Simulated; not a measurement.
# Si2C: one candidate of a structure search, part 4 of 4

Aim: relax a trial structure of Si2C and see where it ends, then test the end with a random kick.

DFT PBE, scalar-relativistic, plane waves, PAW. Earlier steps stand in the parts before.

### Step 8. Random kick, then relaxation

Atoms are moved at random (σ = 0.1 Å a coordinate) and the cell is strained at random (σ = 1.5 % a component).

File input.yaml:

```yaml
crystal:
  lattice:
    - [5.6718938585, 0.0756284198, 0.0]
    - [-1.3852253982, 2.5118465713, 0.0]
    - [0.0, 0.0, 28.5038351734]
  atoms:
    - { symbol: Si, position: [0.159272063, 0.5856881006, 0.241116491] }
    - { symbol: Si, position: [0.6729408332, 0.7042302196, 0.2458719083] }
    - { symbol: Si, position: [0.3203352057, 0.3382653161, 0.3217283905] }
    - { symbol: Si, position: [0.8615880697, 0.3884097966, 0.3152403804] }
    - { symbol: C, position: [-0.0017862451, -0.0190080964, 0.2817772312] }
    - { symbol: C, position: [0.4876500735, 0.0024146636, 0.2782495152] }
  periodic: [true, true, false]
basis:
  ecutwfc: 420
kpoints:
  mp_grid: { grid: [6, 6, 1] }
hamiltonian:
  xc: pbe
scf:
  occupations: { method: gaussian, width: 0.1 }
  lower_state_search: "off"
output:
  forces: true
  stress: true
  eigenvalues: true
relax:
  adjacent_minimum: "off"
  f_tol: 0.025
  max_steps: 60
  cell: { stress_2d_tol: 0.08 }
```

The run is started by

```
dft run input.yaml --threads 1 --pin off --max-ram 2048MiB --backend cpu --events-out ev --progress --plain --runs-dir out
```

The program printed:

```text
Warning: RAYON_NUM_THREADS=1 ignored (pool sized by the plan → 1); use --threads N
Engine: dft, x86_64-unknown-linux-gnu
Pseudopotentials: kind: paw
Pseudopotential: Si, paw, valence charge 4, recommended cutoff 420 eV (normal), Si.paw
Pseudopotential: C, paw, valence charge 4, recommended cutoff 420 eV (normal), C.paw
Functional definition: PBE
  parameter kappa = 0.804
  parameter beta = 0.06672455060314922
  exchange = pbe_x(kappa = kappa, mu = beta*pi^2/3)
  correlation = pbe_c(beta = beta)
Crystal: 6 atoms, lattice volume = 409.078 Å³
Basis set: ecut = 420 eV, 8035 PW (Γ), exchange–correlation on 80×40×384 points (8 copies of the dense FFT grid, shifted against one another)
Bands: 18, of which v1, the nominal top of the filled ones, is band 12 counted from 1 (11 counted from 0)
Symmetry: 1 space group operations
Space group: P1 (ITA 1), of the structure as read, at distance tolerance 7.4e-5 Å
k-points: 20 of 36 (time reversal used)
Non-local potential: Si, projectors of the file, l = 0: 2, l = 1: 2, l = 2: 2
Non-local potential: C, projectors of the file, l = 0: 2, l = 1: 2, l = 2: 1
PAW form: soft (Blöchl's): semilocal exchange-correlation on the pseudo side does not see the compensation charge
PAW one-centre angular grid: Si, 110 points (default); XC on 64 Gauss nodes
PAW one-centre angular grid: C, 110 points (default); XC on 64 Gauss nodes
Initial density: superposition of atomic densities (neutral atoms: chi_scale 0, normalization atom), corrected by the library's trained network
Initial wavefunctions: pseudopotential atomic-orbital guess
Functional: x = pbe(κ = 0.804, μ = 0.2195149727645171), c = pbe(β = 0.06672455060314922)
SCF iter   1: F=—  HF=-3038.936017 eV  |F-HF|=—  |Δ(HF+E_count)|=         —  Δρ=5.09e-3  dr2=2.01e-1  ethr=1.77e-3  ⟨swp⟩=14.5  Hψ=4206  notcnv=0
preconditioner: auto → LDOS  [metal: Δε(μ)=0.089 eV  Ē_g=9.999 eV  σ=0.100 eV  W_gap=0.44  n_scr=36 (ndim 8)  ℏωp=9.0 eV  f_vac=0.752  D(μ)=0.85/eV (n_scr^D=4)  β→1.0]
SCF iter   2: F=—  HF=-3038.947752 eV  |F-HF|=—  |Δ(HF+E_count)|=   1.17e-2  Δρ=4.24e-3  dr2=2.57e-1  ethr=8.37e-4  ⟨swp⟩=5.0  Hψ=1253  notcnv=0  defer=31
SCF iter   3: F=—  HF=-3038.885275 eV  |F-HF|=—  |Δ(HF+E_count)|=   6.25e-2  Δρ=5.75e-4  dr2=1.91e-3  ethr=8.37e-4  ⟨swp⟩=4.0  Hψ=792  notcnv=0  defer=31
SCF iter   4: F=—  HF=-3038.885299 eV  |F-HF|=—  |Δ(HF+E_count)|=   2.40e-5  Δρ=2.03e-4  dr2=2.76e-4  ethr=7.95e-6  ⟨swp⟩=3.8  Hψ=1162  notcnv=0  defer=26
SCF iter   5: F=—  HF=-3038.885297 eV  |F-HF|=—  |Δ(HF+E_count)|=   1.44e-6  Δρ=4.71e-5  dr2=9.69e-6  ethr=1.15e-6  ⟨swp⟩=3.3  Hψ=725  notcnv=0  defer=26
SCF iter   6: F=—  HF=-3038.885350 eV  |F-HF|=—  |Δ(HF+E_count)|=   5.29e-5  Δρ=1.34e-5  dr2=6.05e-7  ethr=4.04e-8  ⟨swp⟩=3.8  Hψ=873  notcnv=0  defer=26
SCF iter   7: F=—  HF=-3038.885353 eV  |F-HF|=—  |Δ(HF+E_count)|=   2.75e-6  Δρ=3.75e-6  dr2=1.46e-7  ethr=4.17e-10  ⟨swp⟩=23.6  Hψ=3410  notcnv=0
SCF iter   8: F=-3038.885353 eV  HF=-3038.885353 eV  |F-HF|=3.45e-8  |Δ(HF+E_count)|=   1.08e-7  Δρ=1.14e-6  dr2=9.65e-9  ethr=4.17e-10  ⟨swp⟩=8.1  Hψ=1815  notcnv=0
SCF 1 converged in 8 iterations: F = -3038.885353 eV  dr2 = 9.65e-9
relax step   1: F+E_penalty+E_count = -3038.88535310 eV  Δ(F+E_penalty+E_count) = +0.000e0 eV  max|allowed force component| = 4.903e0 eV/Å  Δτ_max = 0.0000 Å  P = +3.460 N/m  Ω = 409.078 Å³  fix = [c, alpha, beta]  reactions: c +0.000 N/m; alpha +0.000, beta +0.000 N/m/rad  (8 SCF iters, dr2 threshold 1.00e-7 eV, accepted)
Crystal: 6 atoms, lattice volume = 386.905 Å³
Basis set: ecut = 420 eV, 7627 PW (Γ), exchange–correlation on 80×40×384 points (8 copies of the dense FFT grid, shifted against one another)
Initial density: handed on by an earlier stage of this run
Initial wavefunctions: those handed on with the density
iter 1 solved again at ethr=2.72e-3 eV; its pass at ethr=3.10e-3 eV (dr2=6.53e-1 eV) is discarded
SCF iter   1: F=—  HF=-3039.984134 eV  |F-HF|=—  |Δ(HF+E_count)|=         —  Δρ=7.00e-3  dr2=6.55e-1  ethr=2.72e-3  ⟨swp⟩=1.0  Hψ=4318  notcnv=0
preconditioner: auto → LDOS  [insulator: Δε(μ)=0.321 eV  Ē_g=9.860 eV  σ=0.100 eV  W_gap=0.52  n_scr=36 (ndim 8)  ℏωp=9.2 eV  f_vac=0.739  D(μ)=1.72/eV (n_scr^D=8)  ε∞_Penn≈1.9  β→1.0]
SCF iter   2: F=—  HF=-3039.874589 eV  |F-HF|=—  |Δ(HF+E_count)|=   1.10e-1  Δρ=4.63e-3  dr2=2.75e-1  ethr=2.72e-3  ⟨swp⟩=4.5  Hψ=1091  notcnv=0  defer=9
SCF iter   3: F=—  HF=-3039.815864 eV  |F-HF|=—  |Δ(HF+E_count)|=   5.87e-2  Δρ=6.69e-4  dr2=3.63e-3  ethr=1.15e-3  ⟨swp⟩=4.5  Hψ=962  notcnv=0  defer=28
SCF iter   4: F=—  HF=-3039.815927 eV  |F-HF|=—  |Δ(HF+E_count)|=   6.31e-5  Δρ=2.89e-4  dr2=7.75e-4  ethr=1.51e-5  ⟨swp⟩=3.4  Hψ=907  notcnv=0  defer=26
SCF iter   5: F=—  HF=-3039.815779 eV  |F-HF|=—  |Δ(HF+E_count)|=   1.48e-4  Δρ=7.12e-5  dr2=1.72e-5  ethr=3.23e-6  ⟨swp⟩=2.9  Hψ=658  notcnv=0  defer=26
SCF iter   6: F=—  HF=-3039.815806 eV  |F-HF|=—  |Δ(HF+E_count)|=   2.68e-5  Δρ=2.36e-5  dr2=3.24e-6  ethr=7.18e-8  ⟨swp⟩=3.9  Hψ=919  notcnv=0  defer=26
iter 7 did not close the SCF: its close was put off until two iterations running show no level that it waits for move by more than its bar (scf_convergence_deferred on its scf_iter line)
SCF iter   7: F=-3039.815806 eV  HF=-3039.815806 eV  |F-HF|=1.03e-7  |Δ(HF+E_count)|=   4.64e-7  Δρ=6.92e-6  dr2=2.71e-7  ethr=2.50e-9  ⟨swp⟩=18.4  Hψ=3279  notcnv=0
iter 8 did not close the SCF: its close was put off until two iterations running show no level that it waits for move by more than its bar (scf_convergence_deferred on its scf_iter line)
SCF iter   8: F=-3039.815806 eV  HF=-3039.815806 eV  |F-HF|=2.26e-8  |Δ(HF+E_count)|=   1.80e-7  Δρ=1.78e-6  dr2=2.42e-8  ethr=1.13e-9  ⟨swp⟩=6.7  Hψ=1935  notcnv=0
SCF iter   9: F=-3039.815806 eV  HF=-3039.815806 eV  |F-HF|=1.39e-8  |Δ(HF+E_count)|=   2.05e-8  Δρ=5.19e-7  dr2=1.52e-9  ethr=1.01e-10  ⟨swp⟩=4.7  Hψ=1699  notcnv=0
SCF 2 converged in 9 iterations: F = -3039.815806 eV  dr2 = 1.52e-9
relax step   2: F+E_penalty+E_count = -3039.81580593 eV  Δ(F+E_penalty+E_count) = -9.305e-1 eV  max|allowed force component| = 1.301e0 eV/Å  Δτ_max = 0.1488 Å  P = +5.257 N/m  Ω = 386.905 Å³  energy of the carried Pulay correction = +3.928e-3 eV  fix = [c, alpha, beta]  reactions: c -0.000 N/m; alpha +0.000, beta -0.000 N/m/rad  (9 SCF iters, dr2 threshold 6.00e-7 eV, accepted)
Crystal: 6 atoms, lattice volume = 395.746 Å³
Basis set: ecut = 420 eV, 7791 PW (Γ), exchange–correlation on 80×40×384 points (8 copies of the dense FFT grid, shifted against one another)
iter 1 solved again at ethr=2.56e-4 eV; its pass at ethr=3.10e-3 eV (dr2=6.16e-2 eV) is discarded
SCF iter   1: F=—  HF=-3040.010872 eV  |F-HF|=—  |Δ(HF+E_count)|=         —  Δρ=2.45e-3  dr2=6.13e-2  ethr=2.56e-4  ⟨swp⟩=2.1  Hψ=3722  notcnv=0
preconditioner: auto → LDOS  [insulator: Δε(μ)=0.221 eV  Ē_g=9.554 eV  σ=0.100 eV  W_gap=0.88  n_scr=36 (ndim 8)  ℏωp=9.1 eV  f_vac=0.744  D(μ)=0.33/eV (n_scr^D=2)  ε∞_Penn≈1.9  β→1.0]
SCF iter   2: F=—  HF=-3040.016412 eV  |F-HF|=—  |Δ(HF+E_count)|=   5.54e-3  Δρ=2.49e-3  dr2=8.29e-2  ethr=2.55e-4  ⟨swp⟩=4.0  Hψ=1010  notcnv=0  defer=3
SCF iter   3: F=—  HF=-3039.995955 eV  |F-HF|=—  |Δ(HF+E_count)|=   2.05e-2  Δρ=1.98e-4  dr2=2.96e-4  ethr=2.55e-4  ⟨swp⟩=3.6  Hψ=905  notcnv=0  defer=22
SCF iter   4: F=—  HF=-3039.996112 eV  |F-HF|=—  |Δ(HF+E_count)|=   1.57e-4  Δρ=1.04e-4  dr2=9.75e-5  ethr=1.23e-6  ⟨swp⟩=3.9  Hψ=975  notcnv=0  defer=22
SCF iter   5: F=—  HF=-3039.996095 eV  |F-HF|=—  |Δ(HF+E_count)|=   1.63e-5  Δρ=3.03e-5  dr2=4.53e-6  ethr=4.06e-7  ⟨swp⟩=3.1  Hψ=663  notcnv=0  defer=22
SCF iter   6: F=-3039.996096 eV  HF=-3039.996096 eV  |F-HF|=1.61e-7  |Δ(HF+E_count)|=   3.84e-7  Δρ=6.81e-6  dr2=2.59e-7  ethr=2.50e-9  ⟨swp⟩=20.2  Hψ=3476  notcnv=0
SCF 3 converged in 6 iterations: F = -3039.996096 eV  dr2 = 2.59e-7
relax step   3: F+E_penalty+E_count = -3039.99609588 eV  Δ(F+E_penalty+E_count) = -1.803e-1 eV  max|allowed force component| = 9.117e-1 eV/Å  Δτ_max = 0.0412 Å  P = +2.966 N/m  Ω = 395.746 Å³  energy of the carried Pulay correction = +2.336e-3 eV  fix = [c, alpha, beta]  reactions: c -0.000 N/m; alpha +0.000, beta -0.000 N/m/rad  (6 SCF iters, dr2 threshold 6.00e-7 eV, accepted)
Crystal: 6 atoms, lattice volume = 408.249 Å³
Basis set: ecut = 420 eV, 8003 PW (Γ), exchange–correlation on 80×40×384 points (8 copies of the dense FFT grid, shifted against one another)
iter 1 solved again at ethr=1.02e-3 eV; its pass at ethr=3.10e-3 eV (dr2=2.44e-1 eV) is discarded
SCF iter   1: F=—  HF=-3040.248063 eV  |F-HF|=—  |Δ(HF+E_count)|=         —  Δρ=6.43e-3  dr2=2.39e-1  ethr=1.02e-3  ⟨swp⟩=1.3  Hψ=3932  notcnv=0
preconditioner: auto → Resta (q_TF=auto, 1.701 Å⁻¹)  ε∞=1.9  [insulator: Δε(μ)=0.369 eV  Ē_g=9.422 eV  σ=0.100 eV  W_gap=0.99  n_scr=36 (ndim 8)  ℏωp=9.0 eV  f_vac=0.743  D(μ)=0.04/eV (n_scr^D=0)  ε∞_Penn≈1.9  vacuum switching on, ρ_ref=6.4e-3 e/Å³]
SCF iter   2: F=—  HF=-3040.187641 eV  |F-HF|=—  |Δ(HF+E_count)|=   6.04e-2  Δρ=2.54e-3  dr2=8.48e-2  ethr=9.97e-4  ⟨swp⟩=4.0  Hψ=861  notcnv=0  defer=2
SCF iter   3: F=—  HF=-3040.195866 eV  |F-HF|=—  |Δ(HF+E_count)|=   8.23e-3  Δρ=1.99e-3  dr2=2.40e-1  ethr=3.53e-4  ⟨swp⟩=3.8  Hψ=909  notcnv=0  defer=23  recentre
SCF iter   4: F=—  HF=-3040.176840 eV  |F-HF|=—  |Δ(HF+E_count)|=   1.90e-2  Δρ=9.61e-4  dr2=6.10e-3  ethr=3.53e-4  ⟨swp⟩=2.8  Hψ=598  notcnv=0  defer=26
SCF iter   5: F=—  HF=-3040.176716 eV  |F-HF|=—  |Δ(HF+E_count)|=   1.24e-4  Δρ=3.02e-4  dr2=5.32e-4  ethr=2.54e-5  ⟨swp⟩=3.1  Hψ=739  notcnv=0  defer=24
SCF iter   6: F=—  HF=-3040.176761 eV  |F-HF|=—  |Δ(HF+E_count)|=   4.50e-5  Δρ=1.20e-4  dr2=1.10e-4  ethr=2.22e-6  ⟨swp⟩=3.5  Hψ=800  notcnv=0  defer=15
SCF iter   7: F=—  HF=-3040.176759 eV  |F-HF|=—  |Δ(HF+E_count)|=   2.88e-6  Δρ=3.67e-5  dr2=1.26e-5  ethr=4.59e-7  ⟨swp⟩=2.5  Hψ=597  notcnv=0  defer=16
SCF iter   8: F=—  HF=-3040.176758 eV  |F-HF|=—  |Δ(HF+E_count)|=   3.70e-7  Δρ=1.20e-5  dr2=7.08e-7  ethr=5.27e-8  ⟨swp⟩=3.5  Hψ=709  notcnv=0  defer=16
SCF iter   9: F=-3040.176758 eV  HF=-3040.176758 eV  |F-HF|=8.48e-9  |Δ(HF+E_count)|=   7.05e-8  Δρ=2.91e-6  dr2=3.80e-8  ethr=2.50e-9  ⟨swp⟩=18.1  Hψ=3069  notcnv=0
SCF 4 converged in 9 iterations: F = -3040.176758 eV  dr2 = 3.80e-8
relax step   4: F+E_penalty+E_count = -3040.17675828 eV  Δ(F+E_penalty+E_count) = -1.807e-1 eV  max|allowed force component| = 9.200e-2 eV/Å  Δτ_max = 0.1447 Å  P = -0.394 N/m  Ω = 408.249 Å³  energy of the carried Pulay correction = +1.430e-4 eV  fix = [c, alpha, beta]  reactions: c -0.000 N/m; alpha -0.000, beta +0.000 N/m/rad  (9 SCF iters, dr2 threshold 6.00e-7 eV, accepted)
Crystal: 6 atoms, lattice volume = 406.253 Å³
Basis set: ecut = 420 eV, 7979 PW (Γ), exchange–correlation on 80×40×384 points (8 copies of the dense FFT grid, shifted against one another)
iter 1 solved again at ethr=2.01e-5 eV; its pass at ethr=3.10e-3 eV (dr2=4.82e-3 eV) is discarded
SCF iter   1: F=—  HF=-3040.182028 eV  |F-HF|=—  |Δ(HF+E_count)|=         —  Δρ=8.74e-4  dr2=4.84e-3  ethr=2.01e-5  ⟨swp⟩=4.0  Hψ=3436  notcnv=0
preconditioner: auto → Resta (q_TF=auto, 1.703 Å⁻¹)  ε∞=1.9  [insulator: Δε(μ)=0.330 eV  Ē_g=9.541 eV  σ=0.100 eV  W_gap=0.98  n_scr=36 (ndim 8)  ℏωp=9.0 eV  f_vac=0.742  D(μ)=0.10/eV (n_scr^D=0)  ε∞_Penn≈1.9  vacuum switching on, ρ_ref=6.6e-3 e/Å³]
SCF iter   2: F=—  HF=-3040.181016 eV  |F-HF|=—  |Δ(HF+E_count)|=   1.01e-3  Δρ=3.79e-4  dr2=2.69e-3  ethr=2.01e-5  ⟨swp⟩=2.7  Hψ=648  notcnv=0
SCF iter   3: F=—  HF=-3040.181190 eV  |F-HF|=—  |Δ(HF+E_count)|=   1.74e-4  Δρ=3.16e-4  dr2=5.89e-3  ethr=1.12e-5  ⟨swp⟩=3.0  Hψ=633  notcnv=0
SCF iter   4: F=—  HF=-3040.180725 eV  |F-HF|=—  |Δ(HF+E_count)|=   4.65e-4  Δρ=1.47e-4  dr2=1.01e-4  ethr=1.12e-5  ⟨swp⟩=2.1  Hψ=436  notcnv=0
SCF iter   5: F=—  HF=-3040.180846 eV  |F-HF|=—  |Δ(HF+E_count)|=   1.21e-4  Δρ=4.83e-5  dr2=1.47e-5  ethr=4.22e-7  ⟨swp⟩=3.6  Hψ=817  notcnv=0
SCF iter   6: F=—  HF=-3040.180846 eV  |F-HF|=—  |Δ(HF+E_count)|=   7.29e-8  Δρ=2.09e-5  dr2=7.99e-6  ethr=6.10e-8  ⟨swp⟩=3.0  Hψ=727  notcnv=0
SCF iter   7: F=—  HF=-3040.180845 eV  |F-HF|=—  |Δ(HF+E_count)|=   7.90e-7  Δρ=1.21e-5  dr2=2.91e-6  ethr=3.33e-8  ⟨swp⟩=1.6  Hψ=466  notcnv=0
SCF iter   8: F=-3040.180844 eV  HF=-3040.180845 eV  |F-HF|=1.33e-7  |Δ(HF+E_count)|=   2.98e-7  Δρ=2.91e-6  dr2=1.49e-7  ethr=2.20e-9  ⟨swp⟩=11.7  Hψ=2942  notcnv=0
SCF 5 converged in 8 iterations: F = -3040.180844 eV  dr2 = 1.49e-7
relax step   5: F+E_penalty+E_count = -3040.18084449 eV  Δ(F+E_penalty+E_count) = -4.086e-3 eV  max|allowed force component| = 2.209e-2 eV/Å  Δτ_max = 0.0206 Å  P = +0.009 N/m  Ω = 406.253 Å³  energy of the carried Pulay correction = +4.887e-4 eV  fix = [c, alpha, beta]  reactions: c +0.000 N/m; alpha -0.000, beta -0.000 N/m/rad  (8 SCF iters, dr2 threshold 5.29e-7 eV, accepted)
Initial wavefunctions: pseudopotential atomic-orbital guess (no wavefunctions were taken with the density)
iter 1 solved again at ethr=1.63e-7 eV; its pass at ethr=3.10e-3 eV (dr2=3.91e-5 eV) is discarded
SCF iter   1: F=—  HF=-3040.180603 eV  |F-HF|=—  |Δ(HF+E_count)|=         —  Δρ=2.78e-5  dr2=4.35e-7  ethr=1.63e-7  ⟨swp⟩=6.8  Hψ=5665  notcnv=0
preconditioner: auto → Resta (q_TF=auto, 1.703 Å⁻¹)  ε∞=1.9  [insulator: Δε(μ)=0.335 eV  Ē_g=9.531 eV  σ=0.100 eV  W_gap=0.98  n_scr=36 (ndim 8)  ℏωp=9.0 eV  f_vac=0.743  D(μ)=0.10/eV (n_scr^D=0)  ε∞_Penn≈1.9  vacuum switching on, ρ_ref=6.6e-3 e/Å³]
SCF iter   2: F=—  HF=-3040.180726 eV  |F-HF|=—  |Δ(HF+E_count)|=   1.24e-4  Δρ=1.45e-5  dr2=7.56e-7  ethr=1.81e-9  ⟨swp⟩=3.4  Hψ=880  notcnv=0
SCF iter   3: F=—  HF=-3040.180729 eV  |F-HF|=—  |Δ(HF+E_count)|=   2.07e-6  Δρ=1.03e-5  dr2=1.54e-6  ethr=1.81e-9  ⟨swp⟩=2.8  Hψ=576  notcnv=0
SCF iter   4: F=—  HF=-3040.180731 eV  |F-HF|=—  |Δ(HF+E_count)|=   2.07e-6  Δρ=1.36e-6  dr2=2.92e-9  ethr=1.81e-9  ⟨swp⟩=3.1  Hψ=598  notcnv=0
SCF iter   5: F=—  HF=-3040.180731 eV  |F-HF|=—  |Δ(HF+E_count)|=   7.31e-8  Δρ=4.47e-7  dr2=3.64e-10  ethr=1.22e-11  ⟨swp⟩=3.5  Hψ=924  notcnv=0
SCF iter   6: F=-3040.180731 eV  HF=-3040.180731 eV  |F-HF|=4.55e-9  |Δ(HF+E_count)|=  8.11e-10  Δρ=8.22e-8  dr2=1.80e-11  ethr=1.00e-12  ⟨swp⟩=13.4  Hψ=2621  notcnv=0
SCF 6 converged in 6 iterations: F = -3040.180731 eV  dr2 = 1.80e-11
relax step   6: F+E_penalty+E_count = -3040.18073071 eV  Δ(F+E_penalty+E_count) = +1.138e-4 eV  max|allowed force component| = 2.223e-2 eV/Å  Δτ_max = 0.0000 Å  P = +0.004 N/m  Ω = 406.253 Å³  fix = [c, alpha, beta]  reactions: c -0.000 N/m; alpha -0.000, beta -0.000 N/m/rad  stress off target by 3.17e-2 N/m on what of the cell is left free  SCF on the basis re-selected at this cell (its energy is not comparable with the rows above)  (6 SCF iters)
basis re-selected at this cell: Δ(F+E_penalty+E_count) = +1.138e-4 eV, ΔP = -0.006 N/m vs the last step (what re-selecting the basis moved, of the pressure what is left beyond the Pulay correction that the steps carried, after the strain that the cell walked since its last selection, with what the two solves' SCF thresholds leave and, on support functions, any second-order correction that the steps lacked; it is no measure of the basis error at this ecutwfc). This SCF's stress stands 3.17e-2 N/m from its target on what of the cell is left free (relax.cell.stress_2d_tol is 8.00e-2 N/m) and its largest allowed force component is 2.22e-2 eV/Å (relax.f_tol is 2.50e-2 eV/Å): within both
SCF converged after 6 iterations
Free energy (F): -3040.180731 eV
Harris-Foulkes:  -3040.180731 eV  (|F-HF|=4.55e-9)
Internal energy: -3040.180245 eV  (E = F + TS)
E sigma→0 (E₀):  -3040.180488 eV
Entropy (-TS):   -0.000485 eV (-0.081 meV/atom)
Fermi energy:    -5.324123 eV
--- Per-component energies (eV) ---
  E_band       = -279.972005
  E_kinetic    = 345.085320
  E_local      = -21606.679384  (includes V_loc(G=0)·N_el)
  E_nonlocal   = 154.781196
  E_hartree    = 10578.124475
  E_xc         = -319.234725
  E_vxc        = -309.132925  (∫ρ·V_xc dr)
  E_paw        = -2246.520513  (= ΣΔE_a)
  E_vpaw       = -20.275138  (= ΣTr[D̂ρ^β])
  E_aug_tail   = 0.000042  (compensation charges beyond the density's cutoff)
  E_ewald      = 10054.263343
  E_smearing   = -0.000485  (= −TS)
  E_closure    = 0.000000  (closes the sum)
  Σ components = -3040.180731   (vs F -3040.180731, Δ=0.00e0)
--- Forces (eV/Å), atoms counted from 1 ---
  atom   1  Si    -0.00143148     0.00816283    -0.00265576
  atom   2  Si     0.00815209     0.00237687    -0.02223407
  atom   3  Si    -0.00238848    -0.00634726     0.00990954
  atom   4  Si    -0.00900952    -0.00263754     0.01485426
  atom   5  C      0.00134128    -0.00112537     0.00028862
  atom   6  C      0.00333617    -0.00042947    -0.00016416
  max |Σ_I F_I| component: 1.56e-6 eV/Å
--- 2D stress c σ (N/m, compression-positive) ---
        0.031078       0.005731       0.000000
        0.005731      -0.023929       0.000000
        0.000000       0.000000       0.000000
  P = ½ c Tr σ = 0.0036 N/m
--- Band table (eV; the first three rows and the last of 20) ---
  k-point 0: bands = ["-22.1999", "-18.0093", "-16.1954", "-15.8293", "-11.7867", "-10.6324", "-9.4390", "-8.5687", "-6.5766", "-6.1655", "-6.1524", "-5.7216", "-5.1507", "-2.6594", "-2.1165", "-1.0444 (-1.0448°)", "-0.4124", "-0.0285"]
  k-point 1: bands = ["-21.6226", "-18.4224", "-15.5817", "-14.4423", "-12.2144", "-10.9333", "-10.0915", "-8.6576", "-8.0377", "-6.9791", "-6.5012", "-6.2181", "-4.3438", "-3.0185", "-1.1919 (-1.1919°)", "-1.0882 (-1.0882°)", "-0.4873", "-0.1903"]
  k-point 2: bands = ["-19.9418", "-18.4177", "-14.4265", "-13.8289", "-12.9095", "-12.2131", "-10.9529", "-8.2421", "-8.1352", "-8.0207", "-6.8192", "-6.4985", "-4.3561", "-3.3886", "-3.0104", "-2.7815", "-1.0976", "-0.2596"]
  k-point 19: bands = ["-18.5147", "-18.5123", "-13.6382", "-13.6333", "-12.4100", "-12.4076", "-11.8536", "-11.8528", "-7.3056", "-7.3024", "-6.6969", "-6.6894", "-5.1128", "-5.1102", "-2.3271", "-2.3193", "-0.8961", "-0.8861"]
  ° read free of the cell's end (the report's vacuum.weakly_bound_levels)
--- Relaxed structure (5 steps of the walk, 5 accepted, 1 SCFs on fresh bases) ---
  F+E_penalty+E_count = -3040.18073071 eV   max|allowed force component| = 2.223e-2 eV/Å   (the final SCF, on the basis selected at the relaxed cell)
  cell:  # Å, volume = 406.2527 Å³
    - [5.738499216771118, 0.0038437904993787325, -4.619645450921395e-111]
    - [-1.432894164631927, 2.4827143303715364, 1.2738634154671681e-111]
    - [-2.3237684015819045e-110, 1.640451602786083e-111, 28.5038351734]
  atoms:
    - { symbol: Si, position: [0.16687719444469934, 0.6661940246639108, 0.23925660323801992] }
    - { symbol: Si, position: [0.6661851513996566, 0.6664824680099386, 0.23947175972220539] }
    - { symbol: Si, position: [0.3330849616373336, 0.33355026861418113, 0.322014847888519] }
    - { symbol: Si, position: [0.8339352853439799, 0.33370223321980214, 0.32191314652159175] }
    - { symbol: C, position: [5.205712510316064e-5, -0.0001559041095281572, 0.28060669369381785] }
    - { symbol: C, position: [0.4998653500492275, 0.0002269097016950922, 0.2807208655358459] }
```

It took 85 s on 1 thread of Intel Xeon Platinum 8488C (Sapphire Rapids), shared host; peak memory 0.6 GiB.

The steps of the relaxation:

```tsv
step	energy from step 1 (eV/cell)	largest force component (eV/Å)	area (Å²)
1	0.0000	4.9034	14.352
2	-0.9305	1.3015	13.574
3	-1.1107	0.9117	13.884
4	-1.2914	0.0920	14.323
5	-1.2955	0.0221	14.253
6	-1.2954	0.0222	14.253
```

Step 1 is the start. The plane-wave basis is chosen anew at step 6, where the geometry repeats and the energy can jump.

```tsv
	before	after
a (Å)	5.672	5.739
b (Å)	2.868	2.867
γ (°)	118.1	120.0
area (Å²/atom)	2.39	2.38
thickness between outermost nuclei (Å)	2.30	2.36
shortest distance (Å)	1.777	2.030
layer group	p1 (No. 1)	p2_1/m11 (No. 15)
```

Against the unmoved cell on the same mesh the energy changed by -0.2 meV/atom and the area by -0.5 %.

### Step 9. Outcome

This closing draws on all 4 parts. Changes of volume or cell count from the first structure of part 1.

```
                              quantity                                 value
symmetry at the end (tolerance 0.02 Å)            layer group p-3m1 (No. 72)
                          relaxed cell  a = 2.876 Å, b = 2.876 Å, γ = 120.0°
                                  area                          2.39 Å²/atom
    thickness between outermost nuclei                                2.35 Å
              energy over the elements                         +0.83 eV/atom
                       gap on the mesh                               0.35 eV
```

**Reading.** The layer group p-3m1 (No. 72) is kept, and the area per atom grows by 42.5 % from the first guess. With a positive formation energy it can't be a ground state. The kicked cell came back to the same energy, so the end is stable against the distortions that fit this cell and this draw; modes that don't fit the cell aren't tested. Where forces pass 15 eV/Å atoms stand far too close, the PAW spheres overlap strongly and those numbers are rough. Other magnetic orders were not searched.
